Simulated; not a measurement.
# triplet C5H8O2: levels of theory compared

We compute a comparison of 6 runs (UHF/6-31G*, U-revPBE/6-31G*, U-wB97X/6-31G*, UB2PLYP/6-31G*, UPBE0/6-31G*, UCCSD/6-31G*) of triplet C5H8O2. 

Program for the calculation: unnamed code.

44 further runs of the same task are left out: 44 set aside as unsound or not needed. Runs told in other sessions of the task aren't counted.

**1. Starting point**

C5H8O2 has 15 atoms, charge 0, and is taken as a triplet. As SMILES of the parent species, `C/C=C/C(=O)OC`. The coordinates come from a PBE0-D4/def2-TZVP relaxation. This is one conformer, not always the lowest. That shape belongs to the parent species and isn't relaxed for this state.

Bond lengths: C1–C2 1.483 Å, C2–C3 1.330 Å, C3–C4 1.472 Å, C4–O5 1.205 Å, C4–O6 1.343 Å, O6–C7 1.421 Å, C1–H8 1.095 Å, C1–H9 1.095 Å, C1–H10 1.091 Å, C2–H11 1.088 Å, C3–H12 1.085 Å, C7–H13 1.091 Å, C7–H14 1.088 Å, C7–H15 1.091 Å. Some angles: C1–C2–C3 125.3°, C2–C3–C4 120.6°, C3–C4–O5 126.1°, C3–C4–O6 110.7°, O5–C4–O6 123.2°, C4–O6–C7 115.1°, C1–C2–H11 117.6°, C3–C2–H11 117.1°, C2–C1–H8 110.5°, C2–C1–H9 110.5°.

**2. A single-point energy at UHF/6-31G(d) (spherical functions) (run 1)**

Contents of job.yaml:

```yaml
crystal:
  periodic: [false, false, false]
  atoms:
    - {symbol: C, position_ang: [-2.707990, 0.668970, 1.083830]}
    - {symbol: C, position_ang: [-1.371070, 0.795220, 0.454750]}
    - {symbol: C, position_ang: [-0.510950, -0.202410, 0.273100]}
    - {symbol: C, position_ang: [0.793170, 0.039550, -0.365540]}
    - {symbol: O, position_ang: [1.201160, 1.099360, -0.768330]}
    - {symbol: O, position_ang: [1.499590, -1.100050, -0.449540]}
    - {symbol: C, position_ang: [2.779700, -0.972280, -1.054180]}
    - {symbol: H, position_ang: [-2.782810, 1.320650, 1.960210]}
    - {symbol: H, position_ang: [-3.490350, 0.995260, 0.391170]}
    - {symbol: H, position_ang: [-2.920720, -0.355520, 1.392210]}
    - {symbol: H, position_ang: [-1.065270, 1.781880, 0.112720]}
    - {symbol: H, position_ang: [-0.731670, -1.218110, 0.582720]}
    - {symbol: H, position_ang: [3.404900, -0.278700, -0.489660]}
    - {symbol: H, position_ang: [3.214740, -1.969360, -1.046130]}
    - {symbol: H, position_ang: [2.687560, -0.604470, -2.077320]}
basis:
  gaussian:
    orbitals: 6-31G_st_-spherical.json
accuracy: high
hamiltonian:
  xc: hf
magnetization:
  spin_polarized: true
  initial_magnetization: 2
output:
  orbitals: {seedname: orbitals}
```

The basis set 6-31G* is read from a file made from the Basis Set Exchange's data (not shown).

Run with:

```bash
dft run job.yaml --threads 1 --pin off --max-ram 3480MiB --events-out events.jsonl --progress --plain --runs-dir runs
```

The program printed:

```text
Warning: RAYON_NUM_THREADS=1 ignored (pool sized by the plan → 1); use --threads N
Functional definition: HF
  name "HF"
  exchange = exact_x
  correlation = 0
2827 factors; integrals over basis functions are off by at most 1.5e-8 eV
mean field evaluation 1: about -9344.2500 eV, gradient 3.1e1 eV
mean field evaluation 2: about -9344.2580 eV, gradient 3.1e1 eV
mean field evaluation 4: about -9349.5123 eV, gradient 4.9e0 eV
mean field evaluation 8: about -9349.9031 eV, gradient 3.3e-1 eV
mean field evaluation 16: about -9349.9075 eV, gradient 6.2e-8 eV
mean field evaluation 32: about -9346.1796 eV, gradient 7.8e0 eV
mean field -9349.90754874 eV, -343.6027648214 hartree, gradient 6.2e-8 eV, S^2 2.044345; 1 other end points of the search recorded, 0 dependent functions left out
reference -9349.90754874 eV, -343.6027648214 hartree; 28, 26 occupied and 86, 88 virtual orbitals, 2827 factors
Total energy: -9349.90754874 eV, -343.6027648214 hartree
```

Run time: 15 s. Hardware: 1 thread of Arm Neoverse V2, shared host; peak memory 0.54 GiB.

**3. The energy at U-revPBE/6-31G(d) (spherical functions) (run 2)**

Contents of input.yaml:

```yaml
basis:
  gaussian:
    orbitals: 6-31G_st_-spherical.json
crystal:
  periodic: [false, false, false]
  atoms:
    - {symbol: C, position_ang: [-2.707990, 0.668970, 1.083830]}
    - {symbol: C, position_ang: [-1.371070, 0.795220, 0.454750]}
    - {symbol: C, position_ang: [-0.510950, -0.202410, 0.273100]}
    - {symbol: C, position_ang: [0.793170, 0.039550, -0.365540]}
    - {symbol: O, position_ang: [1.201160, 1.099360, -0.768330]}
    - {symbol: O, position_ang: [1.499590, -1.100050, -0.449540]}
    - {symbol: C, position_ang: [2.779700, -0.972280, -1.054180]}
    - {symbol: H, position_ang: [-2.782810, 1.320650, 1.960210]}
    - {symbol: H, position_ang: [-3.490350, 0.995260, 0.391170]}
    - {symbol: H, position_ang: [-2.920720, -0.355520, 1.392210]}
    - {symbol: H, position_ang: [-1.065270, 1.781880, 0.112720]}
    - {symbol: H, position_ang: [-0.731670, -1.218110, 0.582720]}
    - {symbol: H, position_ang: [3.404900, -0.278700, -0.489660]}
    - {symbol: H, position_ang: [3.214740, -1.969360, -1.046130]}
    - {symbol: H, position_ang: [2.687560, -0.604470, -2.077320]}
magnetization:
  spin_polarized: true
  initial_magnetization: 2
output: {orbitals: {seedname: orbitals}}
accuracy: high
hamiltonian:
  xc: {name: revPBE}
```

The basis set 6-31G* is read from a file made from the Basis Set Exchange's data (not shown).

Run with:

```bash
dft run input.yaml --threads 1 --pin off --max-ram 3480MiB --events-out events.jsonl --progress --plain --runs-dir runs
```

The program printed:

```text
Warning: RAYON_NUM_THREADS=1 ignored (pool sized by the plan → 1); use --threads N
Functional definition: revPBE
  name "revPBE"
  parameter kappa = 1.245
  parameter beta = 0.06672455060314922
  exchange = pbe_x(kappa = kappa, mu = beta*pi^2/3)
  correlation = pbe_c(beta = beta)
2827 factors; integrals over basis functions are off by at most 1.5e-8 eV
mean field evaluation 1: about -9390.8197 eV, gradient 5.0e1 eV
mean field evaluation 2: about -9359.2368 eV, gradient 9.7e1 eV
mean field evaluation 4: about -9397.7637 eV, gradient 2.7e1 eV
mean field evaluation 8: about -9402.4103 eV, gradient 1.9e0 eV
mean field evaluation 16: about -9402.4139 eV, gradient 5.1e-3 eV
mean field evaluation 32: about -9402.4139 eV, gradient 3.3e-7 eV
mean field -9402.41393636 eV, -345.5323389760 hartree, gradient 6.9e-8 eV, S^2 2.005833; 4 other end points of the search recorded, 0 dependent functions left out
reference -9402.41393983 eV, -345.5323391039 hartree; 28, 26 occupied and 86, 88 virtual orbitals, 2827 factors
Total energy: -9402.41393983 eV, -345.5323391039 hartree
```

It took 27 s on 1 thread of Arm Neoverse V2, shared host; peak memory 0.46 GiB.

Runs 3 to 5 aren't shown in full; the table further down has their settings and results.

**4. A single-point energy at UCCSD/6-31G(d) (spherical functions) (run 6)**

Contents of run.yaml:

```yaml
crystal:
  periodic: [false, false, false]
  atoms:
    - {symbol: C, position_ang: [-2.707990, 0.668970, 1.083830]}
    - {symbol: C, position_ang: [-1.371070, 0.795220, 0.454750]}
    - {symbol: C, position_ang: [-0.510950, -0.202410, 0.273100]}
    - {symbol: C, position_ang: [0.793170, 0.039550, -0.365540]}
    - {symbol: O, position_ang: [1.201160, 1.099360, -0.768330]}
    - {symbol: O, position_ang: [1.499590, -1.100050, -0.449540]}
    - {symbol: C, position_ang: [2.779700, -0.972280, -1.054180]}
    - {symbol: H, position_ang: [-2.782810, 1.320650, 1.960210]}
    - {symbol: H, position_ang: [-3.490350, 0.995260, 0.391170]}
    - {symbol: H, position_ang: [-2.920720, -0.355520, 1.392210]}
    - {symbol: H, position_ang: [-1.065270, 1.781880, 0.112720]}
    - {symbol: H, position_ang: [-0.731670, -1.218110, 0.582720]}
    - {symbol: H, position_ang: [3.404900, -0.278700, -0.489660]}
    - {symbol: H, position_ang: [3.214740, -1.969360, -1.046130]}
    - {symbol: H, position_ang: [2.687560, -0.604470, -2.077320]}
basis:
  gaussian:
    orbitals: 6-31G_st_-spherical.json
magnetization:
  spin_polarized: true
  initial_magnetization: 2
correlation:
  method: ccsd
  frozen_orbitals: {C: 1, H: 0, O: 1}
accuracy: high
scf:
  omitted_lower_state_checks: [cluster_reference, increment]
```

The basis set 6-31G* is read from a file made from the Basis Set Exchange's data (not shown).

Run with:

```bash
dft run run.yaml --threads 1 --pin off --max-ram 3480MiB --events-out events.jsonl --progress --plain --runs-dir runs
```

The program printed, cut to the lines that bear on the results:

```text
Warning: RAYON_NUM_THREADS=1 ignored (pool sized by the plan → 1); use --threads N
[... 2 set-up lines as earlier in the session ...]
[...]
2827 factors; integrals over basis functions are off by at most 1.5e-8 eV
[...]
mean field -9349.90754874 eV, -343.6027648214 hartree, gradient 6.2e-8 eV, S^2 2.044345; 2 other end points of the search recorded, 0 dependent functions left out
7 core orbitals not correlated: weight in the atoms' cores, before any rotation towards them, 1.000 or more for the frozen orbitals, at most 0.000 for the correlated occupied ones
reference -9349.90754874 eV, -343.6027648214 hartree; 21, 19 occupied and 86, 88 virtual orbitals, 2827 factors
second order -25.29282962 eV of doubles, -0.00000000 eV of singles
cycle   1  -26.03134543 eV  change   -7.4e-1 eV  update   1.3e-1
[...]
cycle  30  -27.00432167 eV  change  -1.9e-10 eV  update   2.9e-9
Total energy: -9376.91187042 eV, -344.5951553387 hartree
Checks for a lower state left out: cluster_reference, increment
```

Wall time 6.3 min (1 thread of Arm Neoverse V2, shared host); peak memory 2.9 GiB.

**5. All runs side by side**

```csv
run,level,frozen core orbitals,energy (Eh),HOMO energy (eV),⟨S²⟩,wall time
1,UHF/6-31G* (spherical functions),–,-343.602765,-6.83,2.044,15 s
2,U-revPBE/6-31G* (spherical functions),–,-345.532339,-2.43,2.006,27 s
3,U-wB97X/6-31G* (spherical functions),–,-345.546387,-5.85,2.011,2.1 min
4,UB2PLYP/6-31G* (spherical functions),7,-345.260331,-4.75,2.018,33 s
5,UPBE0/6-31G* (spherical functions),–,-345.244073,-3.72,2.010,38 s
6,UCCSD/6-31G* (spherical functions),7,-344.595155,–,2.044,6.3 min
```

**6. What came out**

| quantity | value |
| --- | --- |
| run 6: total energy | -344.59516 Eh |
| run 6: correlation energy (7 core orbitals frozen) | -992.4 mEh |
| run 6: ⟨S²⟩ of the reference determinant | 2.044 |
| run 6: T1 diagnostic | 0.017 |

What this shows: Totals of different functionals can't be ranked against each other. All runs together took 10 min, the longest 6.3 min.
